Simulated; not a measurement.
# ThGe2 (AlB2 type): the equilibrium volume, part 3 of 4

Aim: the volume at which the pressure of ThGe2 (AlB2 type) vanishes. The start comes from a prototype table, not from a measured structure.

DFT PBEsol, scalar-relativistic, plane waves, PAW. The steps go on from the part before.

## (6) Stepping to 23.738 Å³/atom, shape and atoms relaxed (PBEsol, 6×6×4 mesh)

input.yaml reads:

```yaml
crystal:
  lattice:
    - [4.4745421984, -1.0e-10, 0.0]
    - [-2.2372710991, 3.8750672142, 0.0]
    - [0.0, 0.0, 4.1070513557]
  atoms:
    - { symbol: Th, position: [0.0, 0.0, 0.0] }
    - { symbol: Ge, position: [0.3333333333, 0.6666666667, 0.5] }
    - { symbol: Ge, position: [0.6666666667, 0.3333333333, 0.5] }
basis:
  ecutwfc: 420
  ecutrho_ratio: 4
kpoints:
  mp_grid: { grid: [6, 6, 4] }
hamiltonian:
  xc: pbesol
scf:
  occupations: { method: gaussian, width: 0.05 }
output:
  forces: true
  stress: true
  eigenvalues: true
relax:
  f_tol: 0.04
  max_steps: 40
  cell: { stress_tol: 0.4, fix: [volume] }
```

Launch:

```bash
> dft run input.yaml --threads 4 --pin off --max-ram 8192MiB --backend cpu --events-out ev --progress --plain --runs-dir out
```

Standard output:

```text
Warning: RAYON_NUM_THREADS=4 ignored (pool sized by the plan → 4); use --threads N
Engine: dft, x86_64-unknown-linux-gnu
Pseudopotentials: kind: paw
Pseudopotential: Th, paw, valence charge 12, recommended cutoff 420 eV (normal), Th.paw
Pseudopotential: Ge, paw, valence charge 14, recommended cutoff 420 eV (normal), Ge.paw
Functional definition: PBEsol
  exchange = pbesol_x
  correlation = pbesol_c
Crystal: 3 atoms, lattice volume = 71.213 Å³
Basis set: ecut = 420 eV, 1387 PW (Γ), exchange–correlation on 60×60×60 points (8 copies of the dense FFT grid, shifted against one another)
Bands: 24, of which v1, the nominal top of the filled ones, is band 20 counted from 1 (19 counted from 0)
Symmetry: 24 space group operations
Space group: P6/mmm (ITA 191), of the structure as read, at distance tolerance 4.1e-5 Å
k-points: 21 of 144
Non-local potential: Th, projectors of the file, l = 0: 3, l = 1: 2, l = 2: 2, l = 3: 3
Non-local potential: Ge, projectors of the file, l = 0: 2, l = 1: 2, l = 2: 3, l = 3: 1
PAW form: soft (Blöchl's): semilocal exchange-correlation on the pseudo side does not see the compensation charge
PAW frozen core: Th, regenerated for the run's functional, and the local potential with it (the file was generated under x = pbe(κ = 0.804, μ = 0.2195149727645171), c = pbe(β = 0.06672455060314922))
PAW frozen core: Ge, regenerated for the run's functional, and the local potential with it (the file was generated under x = pbe(κ = 0.804, μ = 0.2195149727645171), c = pbe(β = 0.06672455060314922))
PAW one-centre angular grid: Th, 590 points (default); XC on 64 Gauss nodes
PAW one-centre angular grid: Ge, 590 points (default); XC on 64 Gauss nodes
Initial density: superposition of atomic densities (neutral atoms: chi_scale 0, normalization atom), corrected by the library's trained network
Initial wavefunctions: pseudopotential atomic-orbital guess
Functional: x = pbesol(κ = 0.804, μ = 0.12345679012345678), c = pbesol(β = 0.046)
SCF iter   1: F=—  HF=-21564.696968 eV  |F-HF|=—  |Δ(HF+E_count)|=         —  Δρ=4.85e-3  dr2=4.53e-2  ethr=1.77e-3  ⟨swp⟩=4.4  Hψ=1955  notcnv=0
preconditioner: auto → Kerker (q_TF=auto, 2.478 Å⁻¹)  [metal: Δε(μ)=0.038 eV  Ē_g=18.265 eV  σ=0.050 eV  W_gap=0.40  n_scr=20 (ndim 8)  ℏωp=27.1 eV  f_vac=0.000  D(μ)=4.04/eV (n_scr^D=40)]
SCF iter   2: F=—  HF=-21564.687140 eV  |F-HF|=—  |Δ(HF+E_count)|=   9.83e-3  Δρ=3.06e-3  dr2=2.01e-2  ethr=1.13e-4  ⟨swp⟩=2.0  Hψ=746  notcnv=0  defer=4
SCF iter   3: F=—  HF=-21564.680758 eV  |F-HF|=—  |Δ(HF+E_count)|=   6.38e-3  Δρ=6.94e-4  dr2=8.40e-4  ethr=5.02e-5  ⟨swp⟩=2.1  Hψ=717  notcnv=0  defer=4
SCF iter   4: F=—  HF=-21564.680526 eV  |F-HF|=—  |Δ(HF+E_count)|=   2.32e-4  Δρ=3.41e-4  dr2=1.06e-4  ethr=2.10e-6  ⟨swp⟩=2.0  Hψ=899  notcnv=0  defer=4
SCF iter   5: F=—  HF=-21564.680449 eV  |F-HF|=—  |Δ(HF+E_count)|=   7.69e-5  Δρ=1.25e-4  dr2=9.97e-6  ethr=2.65e-7  ⟨swp⟩=2.0  Hψ=899  notcnv=0  defer=4
SCF iter   6: F=—  HF=-21564.680417 eV  |F-HF|=—  |Δ(HF+E_count)|=   3.13e-5  Δρ=2.98e-5  dr2=5.01e-7  ethr=2.49e-8  ⟨swp⟩=2.0  Hψ=920  notcnv=0  defer=4
SCF iter   7: F=-21564.680417 eV  HF=-21564.680417 eV  |F-HF|=5.49e-9  |Δ(HF+E_count)|=   4.61e-8  Δρ=5.78e-6  dr2=3.07e-8  ethr=2.50e-10  ⟨swp⟩=7.2  Hψ=2300  notcnv=0
SCF 1 converged in 7 iterations: F = -21564.680417 eV  dr2 = 3.07e-8
relax step   1: F+E_penalty+E_count = -21564.68041723 eV  Δ(F+E_penalty+E_count) = +0.000e0 eV  max|allowed force component| = 3.331e-16 eV/Å  Δτ_max = 0.0000 Å  P = -5.442 GPa  Ω = 71.213 Å³  fix = [volume]  reactions: volume -5.442 GPa  (7 SCF iters, dr2 threshold 1.00e-7 eV, accepted)
Initial density: handed on by an earlier stage of this run
Initial wavefunctions: pseudopotential atomic-orbital guess (no wavefunctions were taken with the density)
iter 1 solved again at ethr=9.09e-9 eV; its pass at ethr=3.10e-3 eV (dr2=3.64e-6 eV) is discarded
SCF iter   1: F=—  HF=-21564.680451 eV  |F-HF|=—  |Δ(HF+E_count)|=         —  Δρ=5.80e-6  dr2=3.09e-8  ethr=9.09e-9  ⟨swp⟩=4.1  Hψ=3696  notcnv=0
preconditioner: auto → Kerker (q_TF=auto, 2.478 Å⁻¹)  [metal: Δε(μ)=0.012 eV  Ē_g=18.212 eV  σ=0.050 eV  W_gap=0.13  n_scr=20 (ndim 8)  ℏωp=27.1 eV  f_vac=0.000  D(μ)=4.56/eV (n_scr^D=46)]
SCF iter   2: F=—  HF=-21564.680417 eV  |F-HF|=—  |Δ(HF+E_count)|=   3.42e-5  Δρ=4.09e-6  dr2=1.54e-8  ethr=7.73e-11  ⟨swp⟩=2.2  Hψ=860  notcnv=0
SCF iter   3: F=-21564.680417 eV  HF=-21564.680417 eV  |F-HF|=1.25e-9  |Δ(HF+E_count)|=  2.58e-10  Δρ=1.18e-6  dr2=1.27e-9  ethr=4.80e-12  ⟨swp⟩=3.7  Hψ=2487  notcnv=0
SCF 2 converged in 3 iterations: F = -21564.680417 eV  dr2 = 1.27e-9
relax step   2: F+E_penalty+E_count = -21564.68041724 eV  Δ(F+E_penalty+E_count) = -3.762e-9 eV  max|allowed force component| = 2.220e-16 eV/Å  Δτ_max = 0.0000 Å  P = -5.442 GPa  Ω = 71.213 Å³  fix = [volume]  reactions: volume -5.442 GPa  stress off target by 2.35e-1 GPa on what of the cell is left free  SCF on the basis re-selected at this cell (its energy is not comparable with the rows above)  (3 SCF iters)
basis re-selected at this cell: Δ(F+E_penalty+E_count) = -3.762e-9 eV, ΔP = +0.000 GPa vs the last step (what re-selecting the basis moved, of the pressure what is left beyond the Pulay correction that the steps carried, after the strain that the cell walked since its last selection, with what the two solves' SCF thresholds leave and, on support functions, any second-order correction that the steps lacked; it is no measure of the basis error at this ecutwfc). This SCF's stress stands 2.35e-1 GPa from its target on what of the cell is left free (relax.cell.stress_tol is 4.00e-1 GPa) and its largest allowed force component is 2.22e-16 eV/Å (relax.f_tol is 4.00e-2 eV/Å): within both
SCF converged after 3 iterations
Free energy (F): -21564.680417 eV
Harris-Foulkes:  -21564.680417 eV  (|F-HF|=1.25e-9)
Internal energy: -21564.674723 eV  (E = F + TS)
E sigma→0 (E₀):  -21564.677570 eV
Entropy (-TS):   -0.005694 eV (-1.898 meV/atom)
Fermi energy:    12.784603 eV
--- Per-component energies (eV) ---
  E_band       = -210.725288
  E_kinetic    = 446.166172
  E_local      = -5102.541106  (includes V_loc(G=0)·N_el)
  E_nonlocal   = 997.620842
  E_hartree    = 2212.653440
  E_xc         = -536.190163
  E_vxc        = -307.567380  (∫ρ·V_xc dr)
  E_paw        = -15829.639318  (= ΣΔE_a)
  E_vpaw       = -669.711702  (= ΣTr[D̂ρ^β])
  E_aug_tail   = 0.000644  (compensation charges beyond the density's cutoff)
  E_ewald      = -3754.718435
  E_core_change = 1.973201  (= ΣΔE_core)
  E_smearing   = -0.005694  (= −TS)
  E_closure    = -0.000000  (closes the sum)
  Σ components = -21564.680417   (vs F -21564.680417, Δ=0.00e0)
--- Forces (eV/Å), atoms counted from 1 ---
  atom   1  Th    -0.00000000     0.00000000     0.00000000
  atom   2  Ge    -0.00000000    -0.00000000     0.00000000
  atom   3  Ge    -0.00000000     0.00000000     0.00000000
  max |Σ_I F_I| component: 1.11e-16 eV/Å
--- Stress (GPa, compression-positive) ---
       -5.324024      -0.000000       0.000000
       -0.000000      -5.324024      -0.000000
        0.000000      -0.000000      -5.677021
  P = ⅓ Tr σ = -5.4417 GPa (-54.417 kbar)
--- Band table (eV; the first three rows and the last of 21) ---
  k-point 0: bands = ["-27.1450", "-11.5266", "-11.5266", "-11.4731", "-11.4591", "-11.4591", "-11.4432", "-11.4432", "-11.3802", "-11.3802", "-11.3355", "-4.9242", "-4.9242", "-4.8156", "1.2632", "8.9444", "9.6617", "9.6617", "11.4518", "11.5060", "13.3909", "13.3909", "14.4749", "14.4749"]
  k-point 1: bands = ["-27.1381", "-11.5265", "-11.5265", "-11.4713", "-11.4601", "-11.4601", "-11.4422", "-11.4422", "-11.3817", "-11.3817", "-11.3334", "-5.1153", "-4.8974", "-4.8974", "1.8868", "9.0020", "9.2746", "10.0083", "10.0083", "12.3965", "12.3965", "13.1267", "13.9593", "14.0385"]
  k-point 2: bands = ["-27.1312", "-11.5265", "-11.5265", "-11.4694", "-11.4611", "-11.4611", "-11.4411", "-11.4411", "-11.3833", "-11.3833", "-11.3314", "-5.3818", "-4.8703", "-4.8703", "2.6135", "7.5385", "9.7374", "10.4998", "10.4998", "11.7064", "11.7064", "12.9045", "13.2833", "13.2833"]
  k-point 20: bands = ["-27.1225", "-11.6173", "-11.5218", "-11.5218", "-11.4714", "-11.4245", "-11.4245", "-11.3692", "-11.3590", "-11.3590", "-11.3457", "-5.1938", "-5.0654", "-5.0654", "3.8377", "3.8377", "9.4403", "10.5256", "10.5256", "13.4782", "13.4782", "13.6669", "14.3995", "14.8014"]
--- Relaxed structure (1 steps of the walk, 1 accepted, 1 SCFs on fresh bases) ---
  F+E_penalty+E_count = -21564.68041724 eV   max|allowed force component| = 2.220e-16 eV/Å   (the final SCF, on the basis selected at the relaxed cell)
  cell:  # Å, volume = 71.2128 Å³
    - [4.474542198417396, -1.0773492573803894e-10, 0.0]
    - [-2.2372710991153966, 3.8750672141888023, 0.0]
    - [0.0, 0.0, 4.1070513557]
  atoms:
    - { symbol: Th, position: [0.0, 0.0, 0.0] }
    - { symbol: Ge, position: [0.33333333333333326, 0.6666666666666666, 0.49999999999999994] }
    - { symbol: Ge, position: [0.6666666666666666, 0.33333333333333337, 0.49999999999999994] }
```

It took 1.2 s on 4 threads of Intel Xeon Platinum 8559C (Emerald Rapids), shared host; peak memory 0.48 GiB.

Relaxation path:

```
step  energy from step 1 (meV/atom)  largest force component (eV/Å)  pressure (GPa)  volume (Å³/atom)
   1                            0.0                           0.000           -5.44            23.738
   2                            0.0                           0.000           -5.44            23.738
```

Step 1 is the start. Step 2 repeats the geometry before it on a plane-wave basis chosen anew for the final cell, which leaves the energy as it was.

This gives: volume 23.738 Å³/atom, pressure -5.44 GPa, no gap.

## (7) Stepping to 22.551 Å³/atom, shape and atoms relaxed (PBEsol, 6×6×4 mesh)

input.yaml, as its differences from that of step 6:

```diff
@@ -2,5 +2,5 @@
   lattice:
-    - [4.4745421984, -1.0e-10, 0.0]
-    - [-2.2372710991, 3.8750672142, 0.0]
-    - [0.0, 0.0, 4.1070513557]
+    - [4.3986878462, -1.0e-10, 0.0]
+    - [-2.199343923, 3.8093754181, 0.0]
+    - [0.0, 0.0, 4.0374268653]
   atoms:
```

Launch:

```bash
> dft run input.yaml --threads 4 --pin off --max-ram 8192MiB --backend cpu --events-out ev --progress --plain --runs-dir out
```

Standard output:

```text
Warning: RAYON_NUM_THREADS=4 ignored (pool sized by the plan → 4); use --threads N
[... 7 set-up lines as earlier in the session ...]
Crystal: 3 atoms, lattice volume = 67.652 Å³
Basis set: ecut = 420 eV, 1315 PW (Γ), exchange–correlation on 60×60×54 points (8 copies of the dense FFT grid, shifted against one another)
Bands: 24, of which v1, the nominal top of the filled ones, is band 20 counted from 1 (19 counted from 0)
[... 2 set-up lines as earlier in the session ...]
k-points: 21 of 144
[... 10 set-up lines as earlier in the session ...]
SCF iter   1: F=—  HF=-21564.778526 eV  |F-HF|=—  |Δ(HF+E_count)|=         —  Δρ=4.78e-3  dr2=4.08e-2  ethr=1.77e-3  ⟨swp⟩=4.6  Hψ=1955  notcnv=0
preconditioner: auto → Resta (q_TF=auto, 2.500 Å⁻¹)  ε∞=3.3  [insulator: Δε(μ)=0.135 eV  Ē_g=18.383 eV  σ=0.050 eV  W_gap=0.66  n_scr=20 (ndim 8)  ℏωp=27.8 eV  f_vac=0.000  D(μ)=2.20/eV (n_scr^D=20)  ε∞_Penn≈3.3]
SCF iter   2: F=—  HF=-21564.765853 eV  |F-HF|=—  |Δ(HF+E_count)|=   1.27e-2  Δρ=2.34e-3  dr2=8.78e-3  ethr=1.02e-4  ⟨swp⟩=2.0  Hψ=774  notcnv=0  defer=4
preconditioner: auto → Kerker (q_TF=auto, 2.500 Å⁻¹)  [metal: Δε(μ)=0.037 eV  Ē_g=18.349 eV  σ=0.050 eV  W_gap=0.36  n_scr=20 (ndim 8)  ℏωp=27.8 eV  f_vac=0.000  D(μ)=2.03/eV (n_scr^D=20)]
SCF iter   3: F=—  HF=-21564.763046 eV  |F-HF|=—  |Δ(HF+E_count)|=   2.81e-3  Δρ=6.79e-4  dr2=3.82e-4  ethr=2.19e-5  ⟨swp⟩=3.0  Hψ=958  notcnv=0  defer=4
SCF iter   4: F=—  HF=-21564.762814 eV  |F-HF|=—  |Δ(HF+E_count)|=   2.32e-4  Δρ=3.15e-4  dr2=1.29e-4  ethr=9.54e-7  ⟨swp⟩=2.0  Hψ=881  notcnv=0  defer=4
SCF iter   5: F=—  HF=-21564.762776 eV  |F-HF|=—  |Δ(HF+E_count)|=   3.78e-5  Δρ=1.40e-4  dr2=2.05e-5  ethr=3.23e-7  ⟨swp⟩=2.0  Hψ=594  notcnv=0  defer=4
SCF iter   6: F=—  HF=-21564.762722 eV  |F-HF|=—  |Δ(HF+E_count)|=   5.40e-5  Δρ=2.78e-5  dr2=6.12e-7  ethr=5.14e-8  ⟨swp⟩=2.0  Hψ=899  notcnv=0  defer=4
SCF iter   7: F=-21564.762722 eV  HF=-21564.762722 eV  |F-HF|=7.28e-9  |Δ(HF+E_count)|=   1.33e-7  Δρ=3.96e-6  dr2=1.56e-8  ethr=2.50e-10  ⟨swp⟩=7.0  Hψ=2310  notcnv=0
SCF 1 converged in 7 iterations: F = -21564.762722 eV  dr2 = 1.56e-8
relax step   1: F+E_penalty+E_count = -21564.76272227 eV  Δ(F+E_penalty+E_count) = +0.000e0 eV  max|allowed force component| = 3.207e-16 eV/Å  Δτ_max = 0.0000 Å  P = -1.769 GPa  Ω = 67.652 Å³  fix = [volume]  reactions: volume -1.769 GPa  (7 SCF iters, dr2 threshold 1.00e-7 eV, accepted)
[... 11 lines left out ...]
relax step   2: F+E_penalty+E_count = -21564.76511124 eV  Δ(F+E_penalty+E_count) = -2.389e-3 eV  max|allowed force component| = 1.480e-16 eV/Å  Δτ_max = 0.0000 Å  P = -1.941 GPa  Ω = 67.652 Å³  energy of the carried Pulay correction = +5.803e-6 eV  fix = [volume]  reactions: volume -1.941 GPa  (5 SCF iters, dr2 threshold 3.00e-7 eV, accepted)
[... 8 lines left out ...]
relax step   3: F+E_penalty+E_count = -21564.76512769 eV  Δ(F+E_penalty+E_count) = -1.645e-5 eV  max|allowed force component| = 7.401e-17 eV/Å  Δτ_max = 0.0000 Å  P = -1.942 GPa  Ω = 67.652 Å³  fix = [volume]  reactions: volume -1.942 GPa  stress off target by 3.71e-1 GPa on what of the cell is left free  SCF on the basis re-selected at this cell (its energy is not comparable with the rows above)  (4 SCF iters)
basis re-selected at this cell: Δ(F+E_penalty+E_count) = -1.645e-5 eV, ΔP = -0.001 GPa vs the last step (what re-selecting the basis moved, of the pressure what is left beyond the Pulay correction that the steps carried, after the strain that the cell walked since its last selection, with what the two solves' SCF thresholds leave and, on support functions, any second-order correction that the steps lacked; it is no measure of the basis error at this ecutwfc). This SCF's stress stands 3.71e-1 GPa from its target on what of the cell is left free (relax.cell.stress_tol is 4.00e-1 GPa) and its largest allowed force component is 7.40e-17 eV/Å (relax.f_tol is 4.00e-2 eV/Å): within both
SCF converged after 4 iterations
Free energy (F): -21564.765128 eV
Harris-Foulkes:  -21564.765128 eV  (|F-HF|=1.53e-10)
Internal energy: -21564.763967 eV  (E = F + TS)
E sigma→0 (E₀):  -21564.764548 eV
Entropy (-TS):   -0.001160 eV (-0.387 meV/atom)
Fermi energy:    13.546048 eV
--- Per-component energies (eV) ---
  E_band       = -179.675791
  E_kinetic    = 449.220322
  E_local      = -4992.678308  (includes V_loc(G=0)·N_el)
  E_nonlocal   = 998.560615
  E_hartree    = 2172.735245
  E_xc         = -537.572239
  E_vxc        = -309.419040  (∫ρ·V_xc dr)
  E_paw        = -15830.321680  (= ΣΔE_a)
  E_vpaw       = -670.831022  (= ΣTr[D̂ρ^β])
  E_aug_tail   = 0.000545  (compensation charges beyond the density's cutoff)
  E_ewald      = -3826.681669
  E_core_change = 1.973201  (= ΣΔE_core)
  E_smearing   = -0.001160  (= −TS)
  E_closure    = 0.000000  (closes the sum)
  Σ components = -21564.765128   (vs F -21564.765128, Δ=0.00e0)
--- Forces (eV/Å), atoms counted from 1 ---
  atom   1  Th     0.00000000     0.00000000     0.00000000
  atom   2  Ge     0.00000000    -0.00000000    -0.00000000
  atom   3  Ge    -0.00000000     0.00000000     0.00000000
  max |Σ_I F_I| component: 3.70e-17 eV/Å
--- Stress (GPa, compression-positive) ---
       -2.126885      -0.000000       0.000000
       -0.000000      -2.126885      -0.000000
        0.000000      -0.000000      -1.570873
  P = ⅓ Tr σ = -1.9415 GPa (-19.415 kbar)
--- Band table (eV; the first three rows and the last of 21) ---
  k-point 0: bands = ["-26.1378", "-10.7809", "-10.7809", "-10.7308", "-10.7132", "-10.7132", "-10.6918", "-10.6918", "-10.6258", "-10.6258", "-10.5791", "-3.9677", "-3.9677", "-3.8138", "1.7951", "9.7337", "10.2340", "10.2340", "12.2071", "12.3299", "14.2179", "14.2179", "15.4437", "15.4437"]
  k-point 1: bands = ["-26.1275", "-10.7808", "-10.7808", "-10.7283", "-10.7145", "-10.7145", "-10.6904", "-10.6904", "-10.6279", "-10.6279", "-10.5762", "-4.2163", "-3.9311", "-3.9311", "2.5285", "9.7326", "10.1182", "10.6112", "10.6112", "13.1047", "13.1047", "13.9501", "14.8757", "14.9199"]
  k-point 2: bands = ["-26.1171", "-10.7807", "-10.7807", "-10.7259", "-10.7159", "-10.7159", "-10.6889", "-10.6889", "-10.6300", "-10.6300", "-10.5734", "-4.5622", "-3.8939", "-3.8939", "3.3781", "8.1406", "10.6906", "11.1529", "11.1529", "12.3444", "12.3444", "13.6316", "14.0554", "14.0554"]
  k-point 20: bands = ["-26.1064", "-10.8822", "-10.7778", "-10.7778", "-10.7270", "-10.6759", "-10.6759", "-10.6136", "-10.6024", "-10.6024", "-10.5823", "-4.3223", "-4.1242", "-4.1242", "4.4478", "4.4478", "10.2477", "11.2208", "11.2208", "14.2753", "14.2753", "14.5297", "15.3423", "15.7961"]
--- Relaxed structure (2 steps of the walk, 2 accepted, 1 SCFs on fresh bases) ---
  F+E_penalty+E_count = -21564.76512769 eV   max|allowed force component| = 7.401e-17 eV/Å   (the final SCF, on the basis selected at the relaxed cell)
  cell:  # Å, volume = 67.6521 Å³
    - [4.4237872367421875, -1.0834969252409081e-10, 0.0]
    - [-2.21189361827726, 3.8311121280102736, 0.0]
    - [0.0, 0.0, 3.9917422656544486]
  atoms:
    - { symbol: Th, position: [1.1079104675179626e-34, 5.617514489010732e-35, 0.0] }
    - { symbol: Ge, position: [0.33333333333333326, 0.6666666666666665, 0.4999999999999999] }
    - { symbol: Ge, position: [0.6666666666666664, 0.33333333333333326, 0.4999999999999999] }
```

Wall time 1.6 s (4 threads of Intel Xeon Platinum 8559C (Emerald Rapids), shared host); peak memory 0.47 GiB.

Step by step:

```
step  energy from step 1 (meV/atom)  largest force component (eV/Å)  pressure (GPa)  volume (Å³/atom)
   1                            0.0                           0.000           -1.77            22.551
   2                           -0.8                           0.000           -1.94            22.551
   3                           -0.8                           0.000           -1.94            22.551
```

Step 1 is the start. Step 3 repeats the geometry before it on a plane-wave basis chosen anew for the final cell, which leaves the energy as it was. The run keeps the 24 symmetry operations that it found, so it can't reach a distortion that breaks them.

Result: volume 22.551 Å³/atom, pressure -1.94 GPa, no gap.

(Continued in part 4 of 4.)
